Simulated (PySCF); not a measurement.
# C8H10O: NMR shifts and electronic excitations in gas and solvents, part 2 of 2

PySCF 2.14.0. Atoms count from 0.

### 7 Shielding tensors: wB97X-D/pcSseg-1 in chloroform

Job settings and geometry (Å):

```
{"job": {"kind": "nmr", "xc": "wB97X-D", "basis": "pcSseg-1", "solvent": "chloroform", "pop": false}, "charge": 0, "multiplicity": 1}
C     -2.688513    -0.583897     0.799804
O     -2.013341    -1.664744     0.228457
C     -1.186735    -1.310473    -0.841851
C      0.021185    -0.496355    -0.439368
C      0.457281     0.582792    -1.210787
C      1.592499     1.306194    -0.845485
C      2.297037     0.963680     0.306619
C      1.860728    -0.105815     1.090076
C      0.732337    -0.831618     0.718346
H     -3.339563    -0.073125     0.062586
H     -1.997042     0.168711     1.223194
H     -3.319380    -0.975710     1.609712
H     -0.855352    -2.261695    -1.290452
H     -1.755497    -0.763518    -1.621646
H     -0.100713     0.862428    -2.109420
H      1.922332     2.147689    -1.459711
H      3.183384     1.532452     0.597867
H      2.406699    -0.376402     1.997385
H      0.380116    -1.665153     1.331475
```

Level: GIAO wB97X-D/pcSseg-1 NMR shielding, non-relativistic, IEF-PCM chloroform.

Output:

```text
coarse grid: 15976 points
cycle   1  E = -385.7654390365  dE =  1.707e+00  |g| = 5.714e-01  |ddm| = 4.033e+00
cycle   2  E = -385.7703223004  dE = -4.883e-03  |g| = 6.122e-01  |ddm| = 1.002e+00
cycle   3  E = -385.8318750986  dE = -6.155e-02  |g| = 5.228e-02  |ddm| = 4.767e-01
cycle   4  E = -385.8324413807  dE = -5.663e-04  |g| = 2.050e-02  |ddm| = 7.635e-02
cycle   5  E = -385.8325446006  dE = -1.032e-04  |g| = 4.562e-03  |ddm| = 2.907e-02
cycle   6  E = -385.8325501036  dE = -5.503e-06  |g| = 1.064e-03  |ddm| = 5.792e-03
final grid: 154592 points
cycle   7  E = -385.9025827377  dE = -1.806e-04  |g| = 5.017e-03  |ddm| = 5.910e-02
cycle   8  E = -385.9025854419  dE = -2.704e-06  |g| = 4.613e-03  |ddm| = 1.001e-02
cycle   9  E = -385.9025891210  dE = -3.679e-06  |g| = 7.214e-04  |ddm| = 3.580e-03
cycle  10  E = -385.9025892260  dE = -1.050e-07  |g| = 3.253e-04  |ddm| = 1.397e-03
cycle  11  E = -385.9025892504  dE = -2.437e-08  |g| = 3.829e-05  |ddm| = 3.488e-04
cycle  12  E = -385.9025892510  dE = -6.308e-10  |g| = 1.687e-05  |ddm| = 1.080e-04
converged SCF energy = -385.9025892510

GIAO shielding tensors (ppm)
atom      isotropic    diamagn.    paramagn.     s11        s22        s33       span
  0 C      128.119     246.403    -118.285     95.085    109.303    179.967     84.882
  1 O      319.750     395.181     -75.431    285.690    322.136    351.424     65.734
  2 C      109.712     242.061    -132.349     82.082     99.221    147.834     65.753
  3 C       37.645     264.417    -226.772    -66.393      9.948    169.380    235.773
  4 C       49.843     252.629    -202.785    -59.943     42.835    166.638    226.581
  5 C       49.337     254.600    -205.263    -63.950     35.735    176.227    240.178
  6 C       50.072     254.780    -204.707    -61.580     35.152    176.645    238.225
  7 C       48.864     254.620    -205.756    -64.945     34.727    176.811    241.756
  8 C       50.477     252.057    -201.580    -61.135     32.947    179.617    240.752
  9 H       28.498      28.951      -0.453     25.275     25.434     34.786      9.511
 10 H       28.393      31.625      -3.232     23.972     28.642     32.566      8.595
 11 H       27.849      27.845       0.004     23.966     25.214     34.366     10.400
 12 H       26.425      28.380      -1.954     22.757     26.127     30.392      7.635
 13 H       27.344      30.936      -3.592     22.002     28.235     31.795      9.793
 14 H       23.946      32.828      -8.882     20.390     23.368     28.080      7.690
 15 H       23.785      29.933      -6.148     20.404     24.381     26.568      6.164
 16 H       23.825      29.365      -5.540     20.554     24.569     26.352      5.798
 17 H       23.684      30.083      -6.399     20.234     24.181     26.638      6.404
 18 H       23.530      32.608      -9.079     19.632     22.016     28.941      9.308
```

It took 70 s on 1 thread of AMD EPYC 7R43, shared host; peak memory 1.1 GiB.

In short: δ C3 147.6, C5 136.2, C6 135.2, C4 135.1, H15 7.63, H14 7.62 ppm (means over like atoms).

### 8 Excited states and response: wB97X-D/def2-SVPD

Settings changed since step 7:

```diff
@@ -1,2 +1,2 @@
-{"job": {"kind": "nmr", "xc": "wB97X-D", "basis": "pcSseg-1", "solvent": "chloroform", "pop": false}, "charge": 0, "multiplicity": 1}
+{"job": {"kind": "uv", "xc": "wB97X-D", "basis": "def2-SVPD", "dynamic": true, "nstates": 6, "ntriplets": 0}, "charge": 0, "multiplicity": 1}
 C     -2.688513    -0.583897     0.799804
```

Level: TDDFT wB97X-D/def2-SVPD, vertical, gas phase, core orbitals frozen in the response.

Output:

```text
coarse grid: 15976 points
cycle   1  E = -385.5467378115  dE =  1.625e+00  |g| = 5.519e-01  |ddm| = 1.581e+01
cycle   2  E = -385.5479291350  dE = -1.191e-03  |g| = 6.075e-01  |ddm| = 2.671e+00
cycle   3  E = -385.6133568723  dE = -6.543e-02  |g| = 5.558e-02  |ddm| = 1.065e+00
cycle   4  E = -385.6139731726  dE = -6.163e-04  |g| = 2.426e-02  |ddm| = 2.971e-01
cycle   5  E = -385.6141218586  dE = -1.487e-04  |g| = 5.015e-03  |ddm| = 1.391e-01
cycle   6  E = -385.6141285526  dE = -6.694e-06  |g| = 1.470e-03  |ddm| = 3.905e-02
final grid: 154592 points
cycle   7  E = -385.6830629979  dE = -1.028e-04  |g| = 3.668e-03  |ddm| = 4.918e-01
cycle   8  E = -385.6830647214  dE = -1.724e-06  |g| = 3.248e-03  |ddm| = 4.441e-02
cycle   9  E = -385.6830669294  dE = -2.208e-06  |g| = 6.408e-04  |ddm| = 1.085e-02
cycle  10  E = -385.6830670239  dE = -9.455e-08  |g| = 2.677e-04  |ddm| = 5.253e-03
cycle  11  E = -385.6830670409  dE = -1.702e-08  |g| = 3.243e-05  |ddm| = 9.454e-04
cycle  12  E = -385.6830670414  dE = -4.646e-10  |g| = 1.697e-05  |ddm| = 2.952e-04
converged SCF energy = -385.6830670414

Static polarisability (au): isotropic 96.543, principal 70.966 100.453 118.208

Singlet excitations
state   eV       nm        f      main configurations
  1   5.4142    229.0   0.00029   H->L+1 0.42, H-1->L 0.37, H->L 0.12
  2   6.0853    203.7   0.02074   H->L 0.53, H-1->L+1 0.26, H->L+1 0.10
  3   6.7226    184.4   0.02132   H-2->L 0.80
  4   6.9547    178.3   0.38233   H->L+1 0.30, H-1->L 0.29, H-1->L+1 0.16
  5   7.0043    177.0   0.69643   H-1->L+1 0.41, H->L 0.21, H-1->L 0.15
  6   7.1056    174.5   0.08927   H-2->L+1 0.75
```

Run time: 1.7 min. Hardware: 1 thread of AMD EPYC 7R43, shared host; peak memory 1.2 GiB.

Frontier orbitals and where they lie:

| orbital | eV | atoms |
| --- | --- | --- |
| HOMO−3 | -10.92 | O1 44 %, C2 11 %, C0 10 % |
| HOMO−2 | -9.55 | O1 56 %, C0 11 %, C2 8 % |
| HOMO−1 | -9.14 | C7 22 %, C4 22 %, C8 18 % |
| HOMO | -8.93 | C6 22 %, C3 22 %, C8 12 % |
| LUMO | 1.31 | C8 18 %, C5 18 %, C6 16 % |
| LUMO+1 | 1.43 | C7 22 %, C4 21 %, C3 12 % |
| LUMO+2 | 2.31 | C0 15 %, C4 10 %, C2 9 % |

With each of the 6 states as a Gaussian band of 0.4 eV half-width at 1/e, the curve within the window shown has maxima at 177 nm (ε 47,000) L/(mol cm). Beyond the last state computed it falls off for lack of states. The curve at chosen wavelengths:

nm, ε (L/mol/cm) and a bar:
```
      167      16757 ###########
      171      33331 #####################
      174      43664 ############################
      178      46878 ##############################
      181      40769 ##########################
      185      27043 #################
      189      14443 #########
      192       8110 #####
      196       3567 ##
      199       2059 #
      203       1233 #
      207        889 #
      210        706 
      214        487 
      217        346 
      221        202 
      225        110 
      228         68 
      232         36 
      235         23 
      239         13 
      243          8 
      246          6 
      250          3 
      253          2 
      257          1
```

Further results of this job:

| property | computed |
| --- | --- |
| dipole moment (D) | 1.16 |
| polarisability (Å³) | 14.31 |
| HOMO–LUMO gap (eV) | 10.25 |
| −ε(HOMO) (eV) | 8.93 |
| C6 with itself (au) | 3701 |

### 9 Ultraviolet spectrum: wB97X-D/def2-SVPD in acetonitrile

Settings changed since step 8:

```diff
@@ -1,2 +1,2 @@
-{"job": {"kind": "uv", "xc": "wB97X-D", "basis": "def2-SVPD", "dynamic": true, "nstates": 6, "ntriplets": 0}, "charge": 0, "multiplicity": 1}
+{"job": {"kind": "uv", "xc": "wB97X-D", "basis": "def2-SVPD", "solvent": "acetonitrile", "nstates": 6, "ntriplets": 0}, "charge": 0, "multiplicity": 1}
 C     -2.688513    -0.583897     0.799804
```

With the program's defaults for keys left out, this is: TDDFT wB97X-D/def2-SVPD, vertical, IEF-PCM acetonitrile (non-equilibrium linear response), core orbitals frozen in the response.

Output:

```text
coarse grid: 15976 points
cycle   1  E = -385.5576813467  dE =  1.614e+00  |g| = 5.360e-01  |ddm| = 1.597e+01
cycle   2  E = -385.5633693514  dE = -5.688e-03  |g| = 5.714e-01  |ddm| = 2.601e+00
cycle   3  E = -385.6203657159  dE = -5.700e-02  |g| = 5.208e-02  |ddm| = 9.456e-01
cycle   4  E = -385.6209748807  dE = -6.092e-04  |g| = 2.050e-02  |ddm| = 3.609e-01
cycle   5  E = -385.6210846998  dE = -1.098e-04  |g| = 4.320e-03  |ddm| = 1.633e-01
cycle   6  E = -385.6210906012  dE = -5.901e-06  |g| = 9.099e-04  |ddm| = 5.356e-02
final grid: 154592 points
cycle   7  E = -385.6899429751  dE = -1.027e-04  |g| = 3.469e-03  |ddm| = 4.464e-01
cycle   8  E = -385.6899450740  dE = -2.099e-06  |g| = 2.766e-03  |ddm| = 5.146e-02
cycle   9  E = -385.6899465008  dE = -1.427e-06  |g| = 6.389e-04  |ddm| = 8.845e-03
cycle  10  E = -385.6899465889  dE = -8.817e-08  |g| = 2.517e-04  |ddm| = 6.749e-03
cycle  11  E = -385.6899466037  dE = -1.472e-08  |g| = 3.314e-05  |ddm| = 1.113e-03
cycle  12  E = -385.6899466042  dE = -5.900e-10  |g| = 1.461e-05  |ddm| = 4.111e-04
converged SCF energy = -385.6899466042

Static polarisability (au): isotropic 134.242, principal 98.012 146.623 158.091

Singlet excitations
state   eV       nm        f      main configurations
  1   5.4224    228.7   0.00075   H->L+1 0.40, H-1->L 0.36, H->L 0.14
  2   6.0620    204.5   0.03127   H->L 0.53, H-1->L+1 0.23, H->L+1 0.12
  3   6.7280    184.3   0.11997   H-2->L 0.66, H-1->L+1 0.15
  4   6.8237    181.7   0.57940   H-1->L 0.41, H->L+1 0.39
  5   6.8569    180.8   0.72759   H-1->L+1 0.44, H->L 0.21, H-2->L 0.15
  6   7.1141    174.3   0.01878   H-2->L+1 0.82
```

Wall time 84 s (1 thread of AMD EPYC 7R43, shared host); peak memory 1.3 GiB.

In short: HOMO -8.95 eV, LUMO 1.30 eV; lowest singlet 5.42 eV.

### 10 Excited states and response: wB97X-D/def2-SVPD in benzene

Settings changed since step 9:

```diff
@@ -1,2 +1,2 @@
-{"job": {"kind": "uv", "xc": "wB97X-D", "basis": "def2-SVPD", "solvent": "acetonitrile", "nstates": 6, "ntriplets": 0}, "charge": 0, "multiplicity": 1}
+{"job": {"kind": "uv", "xc": "wB97X-D", "basis": "def2-SVPD", "solvent": "benzene", "nstates": 6, "ntriplets": 0}, "charge": 0, "multiplicity": 1}
 C     -2.688513    -0.583897     0.799804
```

Method: TDDFT wB97X-D/def2-SVPD, vertical, IEF-PCM benzene (non-equilibrium linear response), core orbitals frozen in the response.

Output:

```text
coarse grid: 15976 points
cycle   1  E = -385.5517763019  dE =  1.620e+00  |g| = 5.440e-01  |ddm| = 1.589e+01
cycle   2  E = -385.5553623944  dE = -3.586e-03  |g| = 5.891e-01  |ddm| = 2.567e+00
cycle   3  E = -385.6163985940  dE = -6.104e-02  |g| = 5.359e-02  |ddm| = 1.001e+00
cycle   4  E = -385.6170022623  dE = -6.037e-04  |g| = 2.218e-02  |ddm| = 3.130e-01
cycle   5  E = -385.6171278575  dE = -1.256e-04  |g| = 4.540e-03  |ddm| = 1.405e-01
cycle   6  E = -385.6171337498  dE = -5.892e-06  |g| = 1.051e-03  |ddm| = 4.278e-02
final grid: 154592 points
cycle   7  E = -385.6860342605  dE = -1.028e-04  |g| = 3.503e-03  |ddm| = 4.722e-01
cycle   8  E = -385.6860362524  dE = -1.992e-06  |g| = 2.885e-03  |ddm| = 4.606e-02
cycle   9  E = -385.6860378515  dE = -1.599e-06  |g| = 6.415e-04  |ddm| = 9.331e-03
cycle  10  E = -385.6860379401  dE = -8.854e-08  |g| = 2.590e-04  |ddm| = 5.701e-03
cycle  11  E = -385.6860379556  dE = -1.550e-08  |g| = 3.166e-05  |ddm| = 9.483e-04
cycle  12  E = -385.6860379561  dE = -4.972e-10  |g| = 1.479e-05  |ddm| = 3.284e-04
converged SCF energy = -385.6860379561

Static polarisability (au): isotropic 111.467, principal 80.599 118.259 135.544

Singlet excitations
state   eV       nm        f      main configurations
  1   5.4103    229.2   0.00068   H->L+1 0.41, H-1->L 0.36, H->L 0.13
  2   6.0445    205.1   0.03339   H->L 0.54, H-1->L+1 0.24, H->L+1 0.11
  3   6.7035    185.0   0.27822   H-2->L 0.46, H-1->L+1 0.29, H->L 0.14
  4   6.7640    183.3   0.68261   H-1->L 0.46, H->L+1 0.42
  5   6.8037    182.2   0.56167   H-1->L+1 0.35, H-2->L 0.34, H->L 0.16
  6   7.1015    174.6   0.01735   H-2->L+1 0.83
```

Run time: 81 s. Hardware: 1 thread of AMD EPYC 7R43, shared host; peak memory 1.3 GiB.

This run: HOMO -8.92 eV, LUMO 1.33 eV; lowest singlet 5.41 eV.

### 11 Comparing the runs: NMR shifts

Shifts (ppm) of some atoms, chosen among heavy atoms and hydrogens apart, means over like atoms, with basis size and wall time:

| run | C3 | C5 | C6 | C0 | H15 | H16 | O1 | functions | time |
| --- | --- | --- | --- | --- | --- | --- | --- | --- | --- |
| PBE0/pcSseg-1 in acetonitrile | 146.9 | 135.4 | 134.6 | 57.2 | 7.68 | 7.59 | 25.8 | 203 | 51 s |
| PBE0/pcSseg-1 in benzene | 145.8 | 134.6 | 133.8 | 56.7 | 7.56 | 7.47 | 24.9 | 203 | 48 s |
| PBE0/pcSseg-1 in chloroform | 146.3 | 135.0 | 134.2 | 56.9 | 7.62 | 7.53 | 25.4 | 203 | 53 s |
| WP04/pcSseg-1 in chloroform | 146.6 | 134.2 | 133.6 | 58.4 | 7.26 | 7.20 | 30.6 | 203 | 45 s |
| wB97X-D/pcSseg-1 in chloroform | 147.6 | 136.2 | 135.2 | 57.2 | 7.63 | 7.54 | 19.9 | 203 | 70 s |

### 12 Run by run: electronic excitations

Excitations and ground-state properties, with basis size and wall time:

| run | lowest singlet (eV) | brightest (eV) | f | gap (eV) | α (Å³) | μ (D) | functions | time |
| --- | --- | --- | --- | --- | --- | --- | --- | --- |
| wB97X-D/def2-SVPD | 5.41 | 7.00 | 0.696 | 10.25 | 14.31 | 1.16 | 263 | 1.7 min |
| wB97X-D/def2-SVPD in acetonitrile | 5.42 | 6.86 | 0.728 | 10.25 | 19.89 | 1.62 | 263 | 84 s |
| wB97X-D/def2-SVPD in benzene | 5.41 | 6.76 | 0.683 | 10.25 | 16.52 | 1.34 | 263 | 81 s |

The continuum's effect on the ground state:

| solvent | ε | polarisation energy (Eh) | μ (D) |
| --- | --- | --- | --- |
| benzene | 2.27 | -0.0031 | 1.34 |
| acetonitrile | 35.69 | -0.0079 | 1.62 |

### 13 Outcome

What follows sums up all 2 parts.

```
                                                                             quantity                                       value
                                                                          point group                                          C1
                                                 rotational constants (main isotopes)                        3.63, 1.06, 0.95 GHz
13C shifts against TMS (PBE0/pcSseg-1, acetonitrile, means over atoms taken as alike)  146.9, 135.4, 134.6, 134.5, 76.2, 57.2 ppm
 1H shifts against TMS (PBE0/pcSseg-1, acetonitrile, means over atoms taken as alike)            7.68, 7.66, 7.59, 4.55, 3.14 ppm
                                 17O shifts against H2O (PBE0/pcSseg-1, acetonitrile)                                    25.8 ppm
                                                   lowest singlet (wB97X-D/def2-SVPD)                 5.41 eV (229 nm), f = 0.000
                                             brightest single state of those computed                 state 5, 7.00 eV, f = 0.696
                                        range of the shift of C3 (PBE0/pcSseg-1 runs)                          145.8 to 146.9 ppm
                                                          range of the lowest singlet                             5.41 to 5.42 eV
```

Relaxing lowered the energy by 0.132 eV in 7 steps; the close pair that moved most is C2–C3, from 1.558 to 1.511 Å. No frequency check was run at this level, so the end point may be a saddle. NICS(1)zz of -29 ppm above the planar ring from C3 marks a diatropic (aromatic) ring current. The first singlet state (HOMO→LUMO+1 0.42, HOMO−1→LUMO 0.37) lies at 5.41 eV and is dark; of the 6 states computed, the strongest absorption comes from state 5 at 7.00 eV. At one level, PBE0/pcSseg-1: Across the 3 runs the shift of C3 moves most, between 145.8 (PBE0/pcSseg-1 in benzene) and 146.9 ppm (PBE0/pcSseg-1 in acetonitrile). Part of that comes from the computed reference. The lowest singlet runs from 5.41 eV (wB97X-D/def2-SVPD in benzene) to 5.42 eV (wB97X-D/def2-SVPD in acetonitrile), while the orbital gap is 10.25 eV. The lowest state need not be the same one in every run. The continuum holds electrostatics alone: no hydrogen bonds to the solvent, and the gas-phase geometry is kept.
